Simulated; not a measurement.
# TiSi8Mo3: properties of a relaxed candidate, part 2 of 3

This session takes a relaxed cell of TiSi8Mo3 and sets out to compute bands, density of states and charges, tighten the relaxation and compute its phonons.

DFT PBE, scalar-relativistic, plane waves, PAW.

### Step 3. Tight relaxation for the response runs, on the response runs' mesh and smearing

File input.yaml:

```yaml
crystal:
  lattice:
    - [4.5509670768, 0.0, 0.0]
    - [0.0, 4.5509670768, 0.0]
    - [0.0, 0.0, 7.9482995426]
  atoms:
    - { symbol: Ti, position: [0.0, 0.0, 0.5] }
    - { symbol: Si, position: [0.0, 0.5, 0.3339812753] }
    - { symbol: Si, position: [0.0, 0.0, 0.8326392235] }
    - { symbol: Si, position: [0.5, 0.5, 0.8358331886] }
    - { symbol: Si, position: [0.5, 0.0, 0.3339812753] }
    - { symbol: Si, position: [0.0, 0.5, 0.6660187247] }
    - { symbol: Si, position: [0.0, 0.0, 0.1673607765] }
    - { symbol: Si, position: [0.5, 0.5, 0.1641668114] }
    - { symbol: Si, position: [0.5, 0.0, 0.6660187247] }
    - { symbol: Mo, position: [0.0, 0.5, 0.0] }
    - { symbol: Mo, position: [0.5, 0.5, 0.5] }
    - { symbol: Mo, position: [0.5, 0.0, 0.0] }
basis:
  ecutwfc: 420
kpoints:
  mp_grid: { grid: [8, 8, 6] }
hamiltonian:
  xc: pbe
scf:
  occupations: { method: fermi_dirac, width: 0.15 }
output:
  forces: true
  stress: true
  eigenvalues: true
relax:
  adjacent_minimum: "off"
  f_tol: 0.001
  max_steps: 60
  cell: { stress_tol: 0.01 }
```

Command:

```sh
$ dft run input.yaml --threads 1 --pin off --max-ram 2560MiB --backend cpu --events-out ev --progress --plain --runs-dir out
```

The program printed:

```text
Warning: RAYON_NUM_THREADS=1 ignored (pool sized by the plan → 1); use --threads N
band count auto-derived: 57 (N_el = 86.0; filled up to band 43; 55 by the electrons, moments and atoms)
Engine: dft, x86_64-unknown-linux-gnu
Pseudopotentials: kind: paw
Pseudopotential: Ti, paw, valence charge 12, recommended cutoff 420 eV (normal), Ti.paw
Pseudopotential: Si, paw, valence charge 4, recommended cutoff 420 eV (normal), Si.paw
Pseudopotential: Mo, paw, valence charge 14, recommended cutoff 420 eV (normal), Mo.paw
Functional definition: PBE
  parameter kappa = 0.804
  parameter beta = 0.06672455060314922
  exchange = pbe_x(kappa = kappa, mu = beta*pi^2/3)
  correlation = pbe_c(beta = beta)
Crystal: 12 atoms, lattice volume = 164.620 Å³
Basis set: ecut = 420 eV, 3235 PW (Γ), exchange–correlation on 64×64×108 points (8 copies of the dense FFT grid, shifted against one another)
Bands: 57, of which v1, the nominal top of the filled ones, is band 43 counted from 1 (42 counted from 0)
Symmetry: 16 space group operations
Space group: P4/mmm (ITA 123), of the structure as read, at distance tolerance 5.5e-5 Å
k-points: 60 of 384
Non-local potential: Ti, projectors of the file, l = 0: 3, l = 1: 2, l = 2: 3, l = 3: 1
Non-local potential: Si, projectors of the file, l = 0: 2, l = 1: 2, l = 2: 2
Non-local potential: Mo, projectors of the file, l = 0: 3, l = 1: 2, l = 2: 2, l = 3: 1
PAW form: soft (Blöchl's): semilocal exchange-correlation on the pseudo side does not see the compensation charge
PAW one-centre angular grid: Ti, 590 points (default); XC on 64 Gauss nodes
PAW one-centre angular grid: Si, 110 points (default); XC on 64 Gauss nodes
PAW one-centre angular grid: Mo, 590 points (default); XC on 64 Gauss nodes
Initial density: superposition of atomic densities (neutral atoms: chi_scale 0, normalization atom), corrected by the library's trained network
Initial wavefunctions: pseudopotential atomic-orbital guess
Functional: x = pbe(κ = 0.804, μ = 0.2195149727645171), c = pbe(β = 0.06672455060314922)
SCF iter   1: F=—  HF=-22459.968476 eV  |F-HF|=—  |Δ(HF+E_count)|=         —  Δρ=6.11e-3  dr2=9.21e-2  ethr=1.77e-3  ⟨swp⟩=7.3  Hψ=14169  notcnv=0
preconditioner: auto → Kerker (q_TF=auto, 2.448 Å⁻¹)  [metal: Δε(μ)=0.012 eV  Ē_g=7.120 eV  σ=0.150 eV  W_gap=0.02  n_scr=38 (ndim 8)  ℏωp=21.3 eV  f_vac=0.000  D(μ)=3.57/eV (n_scr^D=20)]
SCF iter   2: F=—  HF=-22459.960734 eV  |F-HF|=—  |Δ(HF+E_count)|=   7.74e-3  Δρ=3.43e-3  dr2=3.57e-2  ethr=1.07e-4  ⟨swp⟩=1.0  Hψ=3961  notcnv=0
SCF iter   3: F=—  HF=-22459.956041 eV  |F-HF|=—  |Δ(HF+E_count)|=   4.69e-3  Δρ=4.98e-4  dr2=7.67e-4  ethr=4.15e-5  ⟨swp⟩=2.0  Hψ=4335  notcnv=0
SCF iter   4: F=—  HF=-22459.955966 eV  |F-HF|=—  |Δ(HF+E_count)|=   7.54e-5  Δρ=1.80e-4  dr2=1.24e-4  ethr=8.92e-7  ⟨swp⟩=2.1  Hψ=5050  notcnv=0
SCF iter   5: F=—  HF=-22459.955946 eV  |F-HF|=—  |Δ(HF+E_count)|=   2.03e-5  Δρ=3.76e-5  dr2=5.00e-6  ethr=1.44e-7  ⟨swp⟩=2.2  Hψ=4447  notcnv=0
SCF iter   6: F=—  HF=-22459.955955 eV  |F-HF|=—  |Δ(HF+E_count)|=   8.77e-6  Δρ=1.06e-5  dr2=3.26e-7  ethr=5.81e-9  ⟨swp⟩=2.2  Hψ=4915  notcnv=0
SCF iter   7: F=-22459.955954 eV  HF=-22459.955954 eV  |F-HF|=3.53e-9  |Δ(HF+E_count)|=   4.69e-8  Δρ=1.67e-6  dr2=4.48e-9  ethr=1.16e-10  ⟨swp⟩=8.5  Hψ=13837  notcnv=0
SCF 1 converged in 7 iterations: F = -22459.955954 eV  dr2 = 4.48e-9
relax step   1: F+E_penalty+E_count = -22459.95595448 eV  Δ(F+E_penalty+E_count) = +0.000e0 eV  max|allowed force component| = 2.376e-2 eV/Å  Δτ_max = 0.0000 Å  P = +0.169 GPa  Ω = 164.620 Å³  (7 SCF iters, dr2 threshold 1.00e-7 eV, accepted)
Crystal: 12 atoms, lattice volume = 164.788 Å³
Initial density: handed on by an earlier stage of this run
Initial wavefunctions: those handed on with the density
iter 1 solved again at ethr=1.59e-6 eV; its pass at ethr=3.10e-3 eV (dr2=1.36e-3 eV) is discarded
SCF iter   1: F=—  HF=-22459.956231 eV  |F-HF|=—  |Δ(HF+E_count)|=         —  Δρ=4.05e-4  dr2=1.36e-3  ethr=1.59e-6  ⟨swp⟩=1.0  Hψ=11748  notcnv=0
preconditioner: auto → Kerker (q_TF=auto, 2.448 Å⁻¹)  [metal: Δε(μ)=0.014 eV  Ē_g=7.095 eV  σ=0.150 eV  W_gap=0.02  n_scr=38 (ndim 8)  ℏωp=21.3 eV  f_vac=0.000  D(μ)=3.63/eV (n_scr^D=20)]
SCF iter   2: F=—  HF=-22459.956183 eV  |F-HF|=—  |Δ(HF+E_count)|=   4.82e-5  Δρ=2.18e-4  dr2=4.73e-4  ethr=1.58e-6  ⟨swp⟩=1.0  Hψ=3420  notcnv=0
SCF iter   3: F=—  HF=-22459.956148 eV  |F-HF|=—  |Δ(HF+E_count)|=   3.49e-5  Δρ=2.56e-5  dr2=4.84e-6  ethr=5.50e-7  ⟨swp⟩=1.2  Hψ=3430  notcnv=0
SCF iter   4: F=—  HF=-22459.956142 eV  |F-HF|=—  |Δ(HF+E_count)|=   5.63e-6  Δρ=8.02e-6  dr2=1.31e-7  ethr=5.63e-9  ⟨swp⟩=2.1  Hψ=4831  notcnv=0
iter 5 did not close the SCF: its close was put off for the readings that it lacked (scf_convergence_deferred on its scf_iter line)
SCF iter   5: F=-22459.956142 eV  HF=-22459.956142 eV  |F-HF|=8.35e-9  |Δ(HF+E_count)|=   1.54e-8  Δρ=1.98e-6  dr2=1.17e-8  ethr=1.53e-10  ⟨swp⟩=2.7  Hψ=5923  notcnv=0
SCF iter   6: F=-22459.956142 eV  HF=-22459.956142 eV  |F-HF|=2.18e-10  |Δ(HF+E_count)|=   1.73e-9  Δρ=3.92e-7  dr2=3.61e-10  ethr=1.36e-11  ⟨swp⟩=2.5  Hψ=10216  notcnv=0
SCF 2 converged in 6 iterations: F = -22459.956142 eV  dr2 = 3.61e-10
relax step   2: F+E_penalty+E_count = -22459.95614207 eV  Δ(F+E_penalty+E_count) = -1.876e-4 eV  max|allowed force component| = 5.454e-3 eV/Å  Δτ_max = 0.0016 Å  P = -0.030 GPa  Ω = 164.788 Å³  energy of the carried Pulay correction = -3.795e-5 eV  (6 SCF iters, dr2 threshold 2.13e-7 eV, accepted)
Crystal: 12 atoms, lattice volume = 164.761 Å³
iter 1 solved again at ethr=7.33e-9 eV; its pass at ethr=3.10e-3 eV (dr2=6.30e-6 eV) is discarded
SCF iter   1: F=—  HF=-22459.956151 eV  |F-HF|=—  |Δ(HF+E_count)|=         —  Δρ=3.21e-5  dr2=6.33e-6  ethr=7.33e-9  ⟨swp⟩=2.7  Hψ=13891  notcnv=0
preconditioner: auto → Kerker (q_TF=auto, 2.448 Å⁻¹)  [metal: Δε(μ)=0.015 eV  Ē_g=7.095 eV  σ=0.150 eV  W_gap=0.02  n_scr=38 (ndim 8)  ℏωp=21.3 eV  f_vac=0.000  D(μ)=3.62/eV (n_scr^D=20)]
SCF iter   2: F=—  HF=-22459.956156 eV  |F-HF|=—  |Δ(HF+E_count)|=   4.77e-6  Δρ=1.72e-5  dr2=2.10e-6  ethr=7.33e-9  ⟨swp⟩=1.0  Hψ=3446  notcnv=0
SCF iter   3: F=—  HF=-22459.956156 eV  |F-HF|=—  |Δ(HF+E_count)|=   2.28e-7  Δρ=2.44e-6  dr2=2.96e-8  ethr=2.44e-9  ⟨swp⟩=1.4  Hψ=3451  notcnv=0
iter 4 did not close the SCF: its close was put off for the readings that it lacked (scf_convergence_deferred on its scf_iter line)
SCF iter   4: F=-22459.956156 eV  HF=-22459.956156 eV  |F-HF|=1.68e-9  |Δ(HF+E_count)|=   3.75e-9  Δρ=8.07e-7  dr2=2.23e-9  ethr=3.44e-11  ⟨swp⟩=2.1  Hψ=4556  notcnv=0
iter 5 did not close the SCF: its close was put off for the readings that it lacked (scf_convergence_deferred on its scf_iter line)
SCF iter   5: F=-22459.956156 eV  HF=-22459.956156 eV  |F-HF|=3.64e-11  |Δ(HF+E_count)|=  2.98e-10  Δρ=1.79e-7  dr2=6.08e-11  ethr=2.59e-12  ⟨swp⟩=2.0  Hψ=4601  notcnv=0
SCF iter   6: F=-22459.956156 eV  HF=-22459.956156 eV  |F-HF|=7.28e-12  |Δ(HF+E_count)|=  1.46e-11  Δρ=4.31e-8  dr2=7.02e-12  ethr=1.00e-12  ⟨swp⟩=2.0  Hψ=8991  notcnv=0
SCF 3 converged in 6 iterations: F = -22459.956156 eV  dr2 = 7.02e-12
relax step   3: F+E_penalty+E_count = -22459.95615582 eV  Δ(F+E_penalty+E_count) = -1.375e-5 eV  max|allowed force component| = 1.395e-3 eV/Å  Δτ_max = 0.0004 Å  P = +0.000 GPa  Ω = 164.761 Å³  energy of the carried Pulay correction = -3.195e-5 eV  (6 SCF iters, dr2 threshold 4.51e-9 eV, accepted)
Crystal: 12 atoms, lattice volume = 164.760 Å³
iter 1 solved again at ethr=1.23e-10 eV; its pass at ethr=3.10e-3 eV (dr2=1.05e-7 eV) is discarded
SCF iter   1: F=—  HF=-22459.956151 eV  |F-HF|=—  |Δ(HF+E_count)|=         —  Δρ=6.82e-6  dr2=1.36e-7  ethr=1.23e-10  ⟨swp⟩=2.7  Hψ=13610  notcnv=0
SCF iter   2: F=—  HF=-22459.956156 eV  |F-HF|=—  |Δ(HF+E_count)|=   5.00e-6  Δρ=3.39e-6  dr2=4.75e-8  ethr=1.23e-10  ⟨swp⟩=2.0  Hψ=5742  notcnv=0
SCF iter   3: F=—  HF=-22459.956156 eV  |F-HF|=—  |Δ(HF+E_count)|=   1.18e-8  Δρ=9.57e-7  dr2=1.87e-9  ethr=5.52e-11  ⟨swp⟩=2.0  Hψ=4669  notcnv=0
SCF iter   4: F=—  HF=-22459.956156 eV  |F-HF|=—  |Δ(HF+E_count)|=  3.89e-10  Δρ=5.10e-7  dr2=2.15e-10  ethr=2.18e-12  ⟨swp⟩=2.0  Hψ=4912  notcnv=0
iter 5 did not close the SCF: its close was put off for the readings that it lacked (scf_convergence_deferred on its scf_iter line)
SCF iter   5: F=-22459.956156 eV  HF=-22459.956156 eV  |F-HF|=3.64e-12  |Δ(HF+E_count)|=  5.09e-11  Δρ=1.46e-7  dr2=1.87e-11  ethr=1.00e-12  ⟨swp⟩=1.0  Hψ=3420  notcnv=0
SCF iter   6: F=-22459.956156 eV  HF=-22459.956156 eV  |F-HF|=7.28e-12  |Δ(HF+E_count)|=  7.28e-12  Δρ=4.30e-8  dr2=1.73e-12  ethr=1.00e-12  ⟨swp⟩=2.0  Hψ=8705  notcnv=0
SCF 4 converged in 6 iterations: F = -22459.956156 eV  dr2 = 1.73e-12
relax step   4: F+E_penalty+E_count = -22459.95615632 eV  Δ(F+E_penalty+E_count) = -4.975e-7 eV  max|allowed force component| = 1.452e-4 eV/Å  Δτ_max = 0.0001 Å  P = +0.000 GPa  Ω = 164.760 Å³  energy of the carried Pulay correction = -3.173e-5 eV  (6 SCF iters, dr2 threshold 1.22e-10 eV, accepted)
Initial wavefunctions: pseudopotential atomic-orbital guess (no wavefunctions were taken with the density)
iter 1 solved again at ethr=3.54e-7 eV; its pass at ethr=3.10e-3 eV (dr2=3.04e-4 eV) is discarded
SCF iter   1: F=—  HF=-22459.956182 eV  |F-HF|=—  |Δ(HF+E_count)|=         —  Δρ=2.55e-5  dr2=2.87e-8  ethr=3.54e-7  ⟨swp⟩=3.0  Hψ=22159  notcnv=0
eigensolver tolerance schedule: the retry pair's looser diagonalisation over-reported the residual by 10606.73 of it (diagonalisation noise at an unbounded share of the residual, at the tolerance the schedule requests for it); recorded, not acted on — ethr = c·dr2/N_el stays at c = 1.0e-1
SCF iter   2: F=—  HF=-22459.956187 eV  |F-HF|=—  |Δ(HF+E_count)|=   5.35e-6  Δρ=1.29e-5  dr2=6.59e-9  ethr=3.34e-11  ⟨swp⟩=3.1  Hψ=7546  notcnv=0
SCF iter   3: F=—  HF=-22459.956188 eV  |F-HF|=—  |Δ(HF+E_count)|=   4.37e-7  Δρ=3.92e-6  dr2=6.47e-10  ethr=7.66e-12  ⟨swp⟩=1.0  Hψ=3420  notcnv=0
iter 4 did not close the SCF: its close was put off for the readings that it lacked (scf_convergence_deferred on its scf_iter line)
SCF iter   4: F=-22459.956188 eV  HF=-22459.956188 eV  |F-HF|=0.00e0  |Δ(HF+E_count)|=   4.45e-8  Δρ=5.89e-8  dr2=4.15e-12  ethr=1.00e-12  ⟨swp⟩=1.0  Hψ=3421  notcnv=0
iter 5 did not close the SCF: its close was put off for the readings that it lacked (scf_convergence_deferred on its scf_iter line)
SCF iter   5: F=-22459.956188 eV  HF=-22459.956188 eV  |F-HF|=0.00e0  |Δ(HF+E_count)|=  3.64e-12  Δρ=2.59e-8  dr2=6.12e-13  ethr=1.00e-12  ⟨swp⟩=1.0  Hψ=3420  notcnv=0
iter 6 did not close the SCF: its close was put off for the readings that it lacked (scf_convergence_deferred on its scf_iter line)
SCF iter   6: F=-22459.956188 eV  HF=-22459.956188 eV  |F-HF|=3.64e-12  |Δ(HF+E_count)|=  7.28e-12  Δρ=1.19e-8  dr2=1.04e-13  ethr=1.00e-12  ⟨swp⟩=1.0  Hψ=3420  notcnv=0
iter 7 did not close the SCF: its close was put off for the readings that it lacked (scf_convergence_deferred on its scf_iter line)
SCF iter   7: F=-22459.956188 eV  HF=-22459.956188 eV  |F-HF|=7.28e-12  |Δ(HF+E_count)|=    0.00e0  Δρ=5.19e-9  dr2=1.99e-14  ethr=1.00e-12  ⟨swp⟩=1.0  Hψ=3420  notcnv=0
SCF iter   8: F=-22459.956188 eV  HF=-22459.956188 eV  |F-HF|=3.64e-12  |Δ(HF+E_count)|=  3.64e-12  Δρ=1.93e-9  dr2=2.84e-15  ethr=1.00e-12  ⟨swp⟩=4.5  Hψ=9844  notcnv=0
SCF 5 converged in 8 iterations: F = -22459.956188 eV  dr2 = 2.84e-15
relax step   5: F+E_penalty+E_count = -22459.95618766 eV  Δ(F+E_penalty+E_count) = -3.133e-5 eV  max|allowed force component| = 1.469e-4 eV/Å  Δτ_max = 0.0000 Å  P = +0.001 GPa  Ω = 164.760 Å³  stress off target by 1.35e-3 GPa  SCF on the basis re-selected at this cell (its energy is not comparable with the rows above)  (8 SCF iters)
basis re-selected at this cell: Δ(F+E_penalty+E_count) = -3.133e-5 eV, ΔP = +0.000 GPa vs the last step (what re-selecting the basis moved, of the pressure what is left beyond the Pulay correction that the steps carried, after the strain that the cell walked since its last selection, with what the two solves' SCF thresholds leave and, on support functions, any second-order correction that the steps lacked; it is no measure of the basis error at this ecutwfc). This SCF's stress stands 1.35e-3 GPa from its target on what of the cell is left free (relax.cell.stress_tol is 1.00e-2 GPa) and its largest allowed force component is 1.47e-4 eV/Å (relax.f_tol is 1.00e-3 eV/Å): within both
SCF converged after 8 iterations
Free energy (F): -22459.956188 eV
Harris-Foulkes:  -22459.956188 eV  (|F-HF|=3.64e-12)
Internal energy: -22459.684260 eV  (E = F + TS)
E sigma→0 (E₀):  -22459.820224 eV
Entropy (-TS):   -0.271927 eV (-22.661 meV/atom)
Fermi energy:    14.666714 eV
--- Per-component energies (eV) ---
  E_band       = -271.590030
  E_kinetic    = 1948.000503
  E_local      = -4514.275080  (includes V_loc(G=0)·N_el)
  E_nonlocal   = 635.784267
  E_hartree    = 1742.866619
  E_xc         = -1105.117139
  E_vxc        = -1204.480142  (∫ρ·V_xc dr)
  E_paw        = -14752.953873  (= ΣΔE_a)
  E_vpaw       = -622.353122  (= ΣTr[D̂ρ^β])
  E_aug_tail   = 0.000306  (compensation charges beyond the density's cutoff)
  E_ewald      = -6413.989863
  E_smearing   = -0.271927  (= −TS)
  E_closure    = 0.000000  (closes the sum)
  Σ components = -22459.956188   (vs F -22459.956188, Δ=0.00e0)
--- Forces (eV/Å), atoms counted from 1 ---
  atom   1  Ti    -0.00000000     0.00000000     0.00000000
  atom   2  Si     0.00000000     0.00000000    -0.00007744
  atom   3  Si     0.00000000     0.00000000    -0.00013920
  atom   4  Si    -0.00000000    -0.00000000    -0.00014689
  atom   5  Si     0.00000000     0.00000000    -0.00007744
  atom   6  Si    -0.00000000     0.00000000     0.00007744
  atom   7  Si    -0.00000000    -0.00000000     0.00013920
  atom   8  Si     0.00000000     0.00000000     0.00014689
  atom   9  Si    -0.00000000    -0.00000000     0.00007744
  atom  10  Mo     0.00000000    -0.00000000     0.00000000
  atom  11  Mo     0.00000000    -0.00000000     0.00000000
  atom  12  Mo     0.00000000     0.00000000     0.00000000
  max |Σ_I F_I| component: 1.39e-17 eV/Å
--- Stress (GPa, compression-positive) ---
        0.001349      -0.000000      -0.000000
       -0.000000       0.001349      -0.000000
       -0.000000      -0.000000      -0.000783
  P = ⅓ Tr σ = 0.0006 GPa (0.006 kbar)
--- Band table (eV; the first three rows and the last of 60) ---
  k-point 0: bands = ["-45.9165", "-45.9110", "-45.8837", "-41.3307", "-20.1708", "-20.1708", "-20.0818", "-20.0641", "-20.0533", "-20.0533", "-20.0128", "-19.9704", "-19.9704", "-17.6928", "-17.6644", "-17.6644", "1.7789", "3.5059", "5.1581", "5.9961", "6.4422", "8.5988", "8.5988", "8.9480", "9.4299", "9.4299", "9.7425", "9.8156", "10.7274", "10.8887", "11.4230", "11.6674", "12.1164", "12.1164", "12.7117", "12.7721", "12.7721", "13.1509", "13.7554", "13.7554", "14.5668", "14.5668", "14.8685", "14.8685", "15.3275", "16.1679", "17.1231", "17.5586", "17.7766", "17.8140", "17.8215", "18.0150", "18.0224", "18.1992", "18.1992", "18.3166", "18.5565"]
  k-point 1: bands = ["-45.9165", "-45.9110", "-45.8837", "-41.3307", "-20.1708", "-20.1708", "-20.0810", "-20.0648", "-20.0533", "-20.0533", "-20.0128", "-19.9704", "-19.9704", "-17.6928", "-17.6644", "-17.6644", "1.8478", "3.2633", "5.4776", "6.0147", "6.4704", "8.5832", "8.6366", "8.6366", "9.3610", "9.3610", "9.4575", "9.5021", "11.2138", "11.2271", "11.6767", "11.7913", "12.2271", "12.2271", "12.6930", "12.7971", "12.7971", "13.1810", "13.6597", "13.6597", "14.1835", "14.1835", "15.3283", "15.3597", "15.3597", "16.1513", "16.7341", "16.8227", "17.1231", "17.5071", "17.7744", "18.1508", "18.1508", "18.3137", "18.3137", "18.4473", "18.5062"]
  k-point 2: bands = ["-45.9165", "-45.9110", "-45.8837", "-41.3307", "-20.1708", "-20.1708", "-20.0793", "-20.0666", "-20.0533", "-20.0533", "-20.0128", "-19.9704", "-19.9704", "-17.6928", "-17.6644", "-17.6644", "2.0500", "2.8150", "6.0195", "6.1888", "6.5315", "7.8387", "8.7390", "8.7390", "9.0384", "9.1660", "9.2004", "9.2004", "11.6963", "11.8558", "11.9673", "12.4213", "12.5182", "12.5182", "12.6552", "12.8534", "12.8534", "13.2178", "13.3433", "13.3433", "13.8949", "13.8949", "15.3300", "15.6721", "15.9231", "16.0320", "16.0320", "16.2120", "16.9874", "17.1231", "17.4865", "17.4865", "17.4912", "17.7715", "18.5338", "18.5338", "18.8149"]
  k-point 59: bands = ["-45.9107", "-45.8998", "-45.8998", "-41.3305", "-20.2098", "-20.2043", "-20.0761", "-20.0623", "-20.0623", "-20.0380", "-20.0380", "-19.9491", "-19.9456", "-17.6916", "-17.6678", "-17.6678", "5.5171", "5.5593", "5.5654", "5.6089", "5.6089", "5.6490", "5.6490", "5.6582", "10.2219", "10.2219", "10.3137", "10.4993", "10.5030", "10.5287", "10.6019", "10.6019", "12.4230", "12.4230", "12.5610", "12.5990", "12.5990", "12.6686", "13.3381", "13.8207", "14.4061", "14.7507", "15.2631", "15.2631", "17.1020", "17.1020", "17.5158", "17.7216", "18.0718", "18.0718", "18.0962", "18.2201", "18.7983", "18.8117", "18.8329", "18.8329", "19.1017"]
--- Relaxed structure (4 steps of the walk, 4 accepted, 1 SCFs on fresh bases) ---
  F+E_penalty+E_count = -22459.95618766 eV   max|allowed force component| = 1.469e-4 eV/Å   (the final SCF, on the basis selected at the relaxed cell)
  cell:  # Å, volume = 164.7602 Å³
    - [4.551300539119063, 9.7204551838896e-34, 1.4393270400823673e-33]
    - [9.7204551838896e-34, 4.551300539119063, 3.9981306668954647e-35]
    - [2.478882084446151e-33, 6.98276643505958e-35, 7.953923330595871]
  atoms:
    - { symbol: Ti, position: [1.0581581294379837e-34, -5.344736740167368e-35, 0.49999999999999994] }
    - { symbol: Si, position: [-3.528843986091346e-35, 0.5, 0.3337247250645492] }
    - { symbol: Si, position: [-3.561905811054271e-35, 2.9230441601347083e-36, 0.8328126460232352] }
    - { symbol: Si, position: [0.5, 0.5, 0.8359156686620857] }
    - { symbol: Si, position: [0.5, 1.7139628894197826e-35, 0.3337247250645492] }
    - { symbol: Si, position: [-4.157018660387151e-35, 0.5, 0.6662752749354506] }
    - { symbol: Si, position: [-4.818255159645903e-35, 1.931189411246582e-36, 0.16718735397676446] }
    - { symbol: Si, position: [0.5, 0.5, 0.16408433133791403] }
    - { symbol: Si, position: [0.5, 1.713962889419781e-35, 0.6662752749354506] }
    - { symbol: Mo, position: [5.351775292747363e-36, 0.5, 1.8471755298582837e-21] }
    - { symbol: Mo, position: [0.5, 0.5, 0.49999999999999994] }
    - { symbol: Mo, position: [0.5, 9.370100027907525e-36, 1.8471755298582875e-21] }
```

Run time: 5 min. Hardware: 1 thread of AMD EPYC (Zen 3), shared host; peak memory 0.73 GiB.

The steps of the relaxation:

| step | E - E(step 1) (eV/cell) | largest force component (eV/Å) | pressure (GPa) | volume (Å³) |
| --- | --- | --- | --- | --- |
| 1 | 0.0000 | 0.0238 | 0.17 | 164.62 |
| 2 | -0.0002 | 0.0055 | -0.03 | 164.79 |
| 3 | -0.0002 | 0.0014 | 0.00 | 164.76 |
| 4 | -0.0002 | 0.0001 | 0.00 | 164.76 |
| 5 | -0.0002 | 0.0001 | 0.00 | 164.76 |

Step 1 is the start. Step 5 repeats the geometry before it on a plane-wave basis chosen anew for that cell, so its energy need not be comparable with the rows above.

|  | before | after | change |
| --- | --- | --- | --- |
| a (Å) | 4.551 | 4.551 | 0.0 % |
| b (Å) | 4.551 | 4.551 | 0.0 % |
| c (Å) | 7.948 | 7.954 | +0.1 % |
| volume (Å³/atom) | 13.72 | 13.73 | +0.1 % |
| shortest distance (Å) | 2.610 | 2.610 | 0.0 % |
| space group (0.01 Å) | P4/mmm | P4/mmm | same |

Forces and stress were held to the start's 16 operations: a distortion of lower symmetry was not tested.

(Part 2 of 3 ends here.)
